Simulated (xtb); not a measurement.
# CH6InSi (SMILES [CH3][In][SiH3]): a chain of runs

We compute an optimisation with harmonic vibrations (doublet CH6InSi, GFN2-xTB), then the energy (singlet CH6InSi−, GFN2-xTB), then an optimisation with harmonic vibrations (singlet CH6InSi−, GFN2-xTB), then a single-point energy (doublet CH6InSi, GFN2-xTB) of CH6InSi. 

The calculation is run with xtb 6.7.1.

2 further runs of the same task are left out: 1 that didn't finish, 1 set aside as unsound or not needed.

**1. The structure to begin with**

CH6InSi has 9 atoms, charge 0, and is taken as a doublet. SMILES: `[CH3][In][SiH3]`. The shape comes from a force field and isn't a relaxed structure. The run starts from this shape.

Bond lengths: C1–In2 1.716 Å, In2–Si3 2.040 Å, C1–H4 1.069 Å, C1–H5 1.129 Å, C1–H6 1.158 Å, Si3–H7 1.525 Å, Si3–H8 1.410 Å, Si3–H9 1.518 Å. Some angles: C1–In2–Si3 99.3°, In2–C1–H4 151.0°, In2–C1–H5 81.1°, In2–C1–H6 97.1°, In2–Si3–H7 117.7°, In2–Si3–H8 123.7°, In2–Si3–H9 83.6°, H4–C1–H5 105.5°, H4–C1–H6 107.6°, H5–C1–H6 106.2°.

**2. An optimisation with harmonic vibrations at GFN2-xTB (run 1)**

File mol.xyz:

```xyz
9

C     -0.855900     0.847100    -0.720800
In     0.764900     0.843900    -0.158700
Si     0.848600    -1.049100     0.597600
H     -1.695000     0.349600    -1.156900
H     -0.378000     1.426500    -1.564100
H     -1.263200     1.634900     0.023400
H      2.223700    -1.691500     0.749400
H     -0.096200    -2.052200     0.301200
H      0.539600    -0.355500     1.911800
```

Run with:

```sh
xtb mol.xyz --gfn 2 --ohess tight --uhf 1 > xtb.out 2> xtb.err
```

The log of the run:

```text
* xtb version 6.7.1
[...]
          :  # basis functions                  30          :
[...]
          :  # electrons                        17          :
[...]
          :  Hamiltonian                  GFN2-xTB          :
[...]
          :  net charge                          0          :
          :  unpaired electrons                  1          :
[...]
   *** convergence criteria satisfied after 13 iterations ***
[...]
   *** GEOMETRY OPTIMIZATION CONVERGED AFTER 45 ITERATIONS ***
[...]
   *** convergence criteria satisfied after 3 iterations ***
[...]
         ::                     SUMMARY                     ::
         :::::::::::::::::::::::::::::::::::::::::::::::::::::
         :: total energy              -8.086784711655 Eh    ::
         :: gradient norm              0.000247566090 Eh/a0 ::
         :: HOMO-LUMO gap              2.708105516723 eV    ::
         ::.................................................::
         :: SCC energy                -8.163347201675 Eh    ::
         :: -> isotropic ES            0.013770471763 Eh    ::
         :: -> anisotropic ES          0.004012002897 Eh    ::
         :: -> anisotropic XC          0.005259203455 Eh    ::
         :: -> dispersion             -0.004536505358 Eh    ::
         :: repulsion energy           0.076562490019 Eh    ::
         :: add. restraining           0.000000000000 Eh    ::
         :: total charge              -0.000000000000 e     ::
         :::::::::::::::::::::::::::::::::::::::::::::::::::::
[...]
         9        1.0000           -0.2919176              -7.9435 (HOMO)
        10                         -0.1923965              -5.2354 (LUMO)
[...]
     #   Z          covCN         q      C6AA      α(0)
     1   6 C        3.568    -0.222    25.907     7.409
     2  49 In       1.529     0.147   388.692    44.988
     3  14 Si       3.478     0.350   105.471    19.928
     4   1 H        0.924     0.009     2.905     2.665
     5   1 H        0.924     0.024     2.678     2.559
     6   1 H        0.924     0.010     2.884     2.656
     7   1 H        0.915    -0.101     5.606     3.703
     8   1 H        0.915    -0.109     5.898     3.799
     9   1 H        0.915    -0.109     5.876     3.791
[...]
          | TOTAL ENERGY               -8.086784711655 Eh   |
          | TOTAL ENTHALPY             -8.024987066708 Eh   |
          | TOTAL FREE ENERGY          -8.067431580126 Eh   |
          | GRADIENT NORM               0.000247562524 Eh/α |
[...]
```

Standard error:

```text
normal termination of xtb
```

It also wrote vibspectrum:

```text
$vibrational spectrum
#  mode     symmetry     wave number   IR intensity    selection rules
#                         cm**(-1)      (km*mol⁻¹)        IR
     1                      -0.00         0.00000          -
     2                      -0.00         0.00000          -
     3                      -0.00         0.00000          -
     4                       0.00         0.00000          -
     5                       0.00         0.00000          -
     6                       0.00         0.00000          -
     7        a            -27.06         0.00464         NO
     8        a             11.00         0.11529         YES
     9        a             50.47         0.70663         YES
    10        a            131.34         2.94628         YES
    11        a            141.32         3.40909         YES
    12        a            156.49         1.24185         YES
    13        a            352.08        34.00185         YES
    14        a            415.74        15.87369         YES
    15        a            432.50        16.15785         YES
    16        a            705.06       795.93727         YES
    17        a            800.92       151.09412         YES
    18        a            803.92       161.08109         YES
    19        a           1171.39       135.91305         YES
    20        a           1466.80         0.62233         YES
    21        a           1470.39         0.08122         YES
    22        a           2122.79       135.47148         YES
    23        a           2131.59       362.38069         YES
    24        a           2135.66       447.32074         YES
    25        a           2927.17        48.48246         YES
    26        a           2928.00        36.17832         YES
    27        a           2940.80        79.69909         YES
$end
```

Wall time 0.59 s (1 thread of Intel Xeon Platinum 8259CL at 2.50GHz (Skylake/Cascade Lake), shared host).

**3. The singlet anion: the energy at GFN2-xTB (run 2)**

File geom.xyz:

```xyz
9
start
C     -1.20225     1.48870    -1.12963
In     1.01885     0.90987    -0.57793
Si     1.24876    -1.43906     1.08369
H     -1.70350     0.60097    -1.52470
H     -1.28760     2.28751    -1.86975
H     -1.73301     1.80067    -0.22613
H      2.57515    -2.08003     1.15648
H      0.31684    -2.47330     0.59619
H      0.85527    -1.14163     2.47468
```

Run with:

```sh
xtb geom.xyz --sp -c -1 > geom.out
```

The log of the run:

```text
* xtb version 6.7.1
[...]
          :  # basis functions                  30          :
[...]
          :  # electrons                        18          :
[...]
          :  Hamiltonian                  GFN2-xTB          :
[...]
          :  net charge                         -1          :
          :  unpaired electrons                  0          :
[...]
   *** convergence criteria satisfied after 11 iterations ***
[...]
         ::                     SUMMARY                     ::
         :::::::::::::::::::::::::::::::::::::::::::::::::::::
         :: total energy              -8.284631346124 Eh    ::
         :: gradient norm              0.041653533164 Eh/a0 ::
         :: HOMO-LUMO gap              2.621610288733 eV    ::
         ::.................................................::
         :: SCC energy                -8.361195039735 Eh    ::
         :: -> isotropic ES            0.100503251536 Eh    ::
         :: -> anisotropic ES          0.011740688061 Eh    ::
         :: -> anisotropic XC          0.004066147388 Eh    ::
         :: -> dispersion             -0.006051745178 Eh    ::
         :: repulsion energy           0.076563693611 Eh    ::
         :: add. restraining           0.000000000000 Eh    ::
         :: total charge              -1.000000000000 e     ::
         :::::::::::::::::::::::::::::::::::::::::::::::::::::
[...]
         9        2.0000           -0.1051618              -2.8616 (HOMO)
        10                         -0.0088194              -0.2400 (LUMO)
[...]
     #   Z          covCN         q      C6AA      α(0)
     1   6 C        3.568    -0.212    25.696     7.379
     2  49 In       1.529    -0.185   410.664    46.243
     3  14 Si       3.478     0.211   109.302    20.287
     4   1 H        0.924    -0.056     4.233     3.218
     5   1 H        0.924    -0.054     4.187     3.200
     6   1 H        0.924    -0.057     4.273     3.232
     7   1 H        0.915    -0.213    11.877     5.390
     8   1 H        0.915    -0.216    12.138     5.449
     9   1 H        0.915    -0.218    12.279     5.481
[...]
molecular dipole:
                 x           y           z       tot (Debye)
 q only:       -0.397       0.340      -0.266
   full:       -1.030       0.183      -0.188       2.701
molecular quadrupole (traceless):
[...]
          | TOTAL ENERGY               -8.284631346124 Eh   |
          | GRADIENT NORM               0.041653533164 Eh/α |
          | HOMO-LUMO GAP               2.621610288733 eV   |
           -------------------------------------------------
[...]
```

Standard error:

```text
normal termination of xtb
```

It took 0.047 s on 1 thread of Intel Xeon Platinum 8259CL at 2.50GHz (Skylake/Cascade Lake), shared host.

**4. The singlet anion: an optimisation with harmonic vibrations at GFN2-xTB (run 3)**

File .CHRG:

```
-1
```

File .UHF:

```
0
```

File mol.xyz:

```xyz
9
CH6InSi
C     -1.20224800     1.48870500    -1.12962600
In     1.01885200     0.90986600    -0.57792700
Si     1.24875800    -1.43905700     1.08368600
H     -1.70350400     0.60096600    -1.52470300
H     -1.28760100     2.28750900    -1.86975000
H     -1.73301100     1.80066800    -0.22612600
H      2.57514900    -2.08002600     1.15648100
H      0.31683800    -2.47329900     0.59619100
H      0.85526600    -1.14163200     2.47467500
```

Run with:

```sh
xtb mol.xyz --ohess tight --gfn 2 | tee mol.out
```

The log of the run:

```text
* xtb version 6.7.1
[...]
          :  # basis functions                  30          :
[...]
          :  # electrons                        18          :
[...]
          :  Hamiltonian                  GFN2-xTB          :
[...]
          :  net charge                         -1          :
          :  unpaired electrons                  0          :
[...]
   *** convergence criteria satisfied after 11 iterations ***
[...]
   *** GEOMETRY OPTIMIZATION CONVERGED AFTER 20 ITERATIONS ***
[...]
   *** convergence criteria satisfied after 3 iterations ***
[...]
         ::                     SUMMARY                     ::
         :::::::::::::::::::::::::::::::::::::::::::::::::::::
         :: total energy              -8.298275078288 Eh    ::
         :: gradient norm              0.000145460115 Eh/a0 ::
         :: HOMO-LUMO gap              2.929946122816 eV    ::
         ::.................................................::
         :: SCC energy                -8.365482488110 Eh    ::
         :: -> isotropic ES            0.101630826143 Eh    ::
         :: -> anisotropic ES          0.013330034736 Eh    ::
         :: -> anisotropic XC          0.002704675462 Eh    ::
         :: -> dispersion             -0.006584459046 Eh    ::
         :: repulsion energy           0.067207409823 Eh    ::
         :: add. restraining           0.000000000000 Eh    ::
         :: total charge              -1.000000000000 e     ::
         :::::::::::::::::::::::::::::::::::::::::::::::::::::
[...]
         9        2.0000           -0.1292021              -3.5158 (HOMO)
        10                         -0.0215285              -0.5858 (LUMO)
[...]
     #   Z          covCN         q      C6AA      α(0)
     1   6 C        3.552    -0.201    25.632     7.398
     2  49 In       1.598    -0.203   403.670    45.298
     3  14 Si       3.525     0.282   105.388    19.814
     4   1 H        0.923    -0.059     4.323     3.252
     5   1 H        0.922    -0.072     4.670     3.379
     6   1 H        0.923    -0.060     4.336     3.256
     7   1 H        0.901    -0.244    14.843     6.028
     8   1 H        0.907    -0.216    12.118     5.446
     9   1 H        0.904    -0.227    13.154     5.674
[...]
          | TOTAL ENERGY               -8.298275078288 Eh   |
          | TOTAL ENTHALPY             -8.237008862167 Eh   |
          | TOTAL FREE ENERGY          -8.280319399798 Eh   |
          | GRADIENT NORM               0.000145475876 Eh/α |
[...]
```

Standard error:

```text
normal termination of xtb
```

It also wrote vibspectrum:

```text
$vibrational spectrum
#  mode     symmetry     wave number   IR intensity    selection rules
#                         cm**(-1)      (km*mol⁻¹)        IR
     1                      -0.00         0.00000          -
     2                      -0.00         0.00000          -
     3                      -0.00         0.00000          -
     4                       0.00         0.00000          -
     5                       0.00         0.00000          -
     6                       0.00         0.00000          -
     7        a             10.63         0.16617         YES
     8        a             85.26         2.27758         YES
     9        a             90.24         1.81595         YES
    10        a            127.68         4.84609         YES
    11        a            178.39        36.33698         YES
    12        a            231.76        27.06043         YES
    13        a            358.27       105.82766         YES
    14        a            367.14        18.13752         YES
    15        a            458.02        42.47215         YES
    16        a            880.28       767.36795         YES
    17        a            925.72       164.58475         YES
    18        a            931.76       166.32749         YES
    19        a           1292.70        20.80012         YES
    20        a           1536.45         7.15852         YES
    21        a           1540.31         3.99209         YES
    22        a           1754.70       833.59016         YES
    23        a           1813.38       678.36633         YES
    24        a           1883.46       450.28312         YES
    25        a           2773.40       242.63595         YES
    26        a           2807.67       157.86772         YES
    27        a           2835.38        71.81271         YES
$end
```

Run time: 0.49 s. Hardware: 1 thread of Intel Xeon Platinum 8259CL at 2.50GHz (Skylake/Cascade Lake), shared host.

**5. A single-point energy at GFN2-xTB (run 4)**

File geom.xyz:

```xyz
9
CH6InSi
C     -1.16056     1.25123    -0.95189
In     1.20937     1.23160    -0.72370
Si     1.17759    -1.11322     0.80114
H     -1.54466     0.34240    -1.44454
H     -1.57981     2.09601    -1.53035
H     -1.66823     1.28951     0.02671
H      2.47655    -1.85927     1.00800
H      0.33410    -2.32317     0.53604
H      0.84415    -0.96140     2.26150
```

Run with:

```sh
xtb geom.xyz -u 1 > geom.out 2> xtb.err
```

The log of the run:

```text
* xtb version 6.7.1
[...]
          :  # basis functions                  30          :
[...]
          :  # electrons                        17          :
[...]
          :  Hamiltonian                  GFN2-xTB          :
[...]
          :  net charge                          0          :
          :  unpaired electrons                  1          :
[...]
   *** convergence criteria satisfied after 15 iterations ***
[...]
         ::                     SUMMARY                     ::
         :::::::::::::::::::::::::::::::::::::::::::::::::::::
         :: total energy              -8.077395578965 Eh    ::
         :: gradient norm              0.041976814491 Eh/a0 ::
         :: HOMO-LUMO gap              3.026576201197 eV    ::
         ::.................................................::
         :: SCC energy                -8.144602999869 Eh    ::
         :: -> isotropic ES            0.015246422426 Eh    ::
         :: -> anisotropic ES          0.004887602562 Eh    ::
         :: -> anisotropic XC          0.006349034589 Eh    ::
         :: -> dispersion             -0.004861970811 Eh    ::
         :: repulsion energy           0.067207420904 Eh    ::
         :: add. restraining           0.000000000000 Eh    ::
         :: total charge              -0.000000000000 e     ::
         :::::::::::::::::::::::::::::::::::::::::::::::::::::
[...]
         9        1.0000           -0.3145419              -8.5591 (HOMO)
        10                         -0.2033173              -5.5325 (LUMO)
[...]
     #   Z          covCN         q      C6AA      α(0)
     1   6 C        3.552    -0.224    26.146     7.472
     2  49 In       1.598     0.173   379.315    43.910
     3  14 Si       3.525     0.374   102.939    19.583
     4   1 H        0.923     0.004     2.996     2.707
     5   1 H        0.922     0.004     2.989     2.704
     6   1 H        0.923     0.004     2.996     2.707
     7   1 H        0.901    -0.123     6.474     3.981
     8   1 H        0.907    -0.099     5.532     3.680
     9   1 H        0.904    -0.112     6.016     3.837
[...]
molecular dipole:
                 x           y           z       tot (Debye)
 q only:        0.865       0.185      -0.103
   full:        0.665       0.690      -0.436       2.675
molecular quadrupole (traceless):
[...]
          | TOTAL ENERGY               -8.077395578965 Eh   |
          | GRADIENT NORM               0.041976814491 Eh/α |
          | HOMO-LUMO GAP               3.026576201197 eV   |
           -------------------------------------------------
[...]
```

Standard error:

```text
normal termination of xtb
```

Run time: 0.068 s. Hardware: 1 thread of Intel Xeon Platinum 8259CL at 2.50GHz (Skylake/Cascade Lake), shared host.

**6. Results**

```
                                                              quantity                 value
                              run 1, GFN2-xTB: total energy at the end           -8.08678 Eh
                                        run 1, GFN2-xTB: dipole moment                1.46 D
                          run 1, GFN2-xTB: HOMO energy (partly filled)              -7.94 eV
                                          run 1, GFN2-xTB: LUMO energy              -5.24 eV
                                    run 1, GFN2-xTB: dispersion energy         -11.91 kJ/mol
                       run 1, GFN2-xTB: mean polarisability (D4 model)            91.5 bohr³
                           run 1, GFN2-xTB: lowest harmonic wavenumber  27i cm⁻¹ (imaginary)
                          run 1, GFN2-xTB: highest harmonic wavenumber             2941 cm⁻¹
                                    singlet anion, run 2: total energy           -8.28463 Eh
                                     singlet anion, run 2: HOMO energy              -2.86 eV
                                     singlet anion, run 2: LUMO energy              -0.24 eV
                                   singlet anion, run 2: HOMO–LUMO gap               2.62 eV
                               singlet anion, run 2: dispersion energy         -15.89 kJ/mol
                  singlet anion, run 2: mean polarisability (D4 model)            99.9 bohr³
                         singlet anion, run 3: total energy at the end           -8.29828 Eh
                                     singlet anion, run 3: HOMO energy              -3.52 eV
                                     singlet anion, run 3: LUMO energy              -0.59 eV
                                   singlet anion, run 3: HOMO–LUMO gap               2.93 eV
                               singlet anion, run 3: dispersion energy         -17.29 kJ/mol
                  singlet anion, run 3: mean polarisability (D4 model)            99.5 bohr³
                      singlet anion, run 3: lowest harmonic wavenumber               11 cm⁻¹
                     singlet anion, run 3: highest harmonic wavenumber             2835 cm⁻¹
                               singlet anion, run 3: zero-point energy          136.9 kJ/mol
                                         run 4, GFN2-xTB: total energy           -8.07740 Eh
                                        run 4, GFN2-xTB: dipole moment                2.67 D
                          run 4, GFN2-xTB: HOMO energy (partly filled)              -8.56 eV
adiabatic electron affinity (to the singlet anion, no zero-point term)              5.755 eV
```

In words: xTB total energies overstate such differences by several eV unless an empirical shift is taken off; none is applied here. The adiabatic electron affinity (to the singlet anion, no zero-point term) is 5.75 eV (133 kcal/mol). 1 mode is imaginary (lowest 27i cm⁻¹); so small a value may be numerical noise or a very soft motion. Mulliken charges (run 1, GFN2-xTB) run from -0.22 on C1 to +0.35 on Si3. All 21 modes (singlet anion, run 3) are real, though the softest (11 cm⁻¹) is within numerical noise.
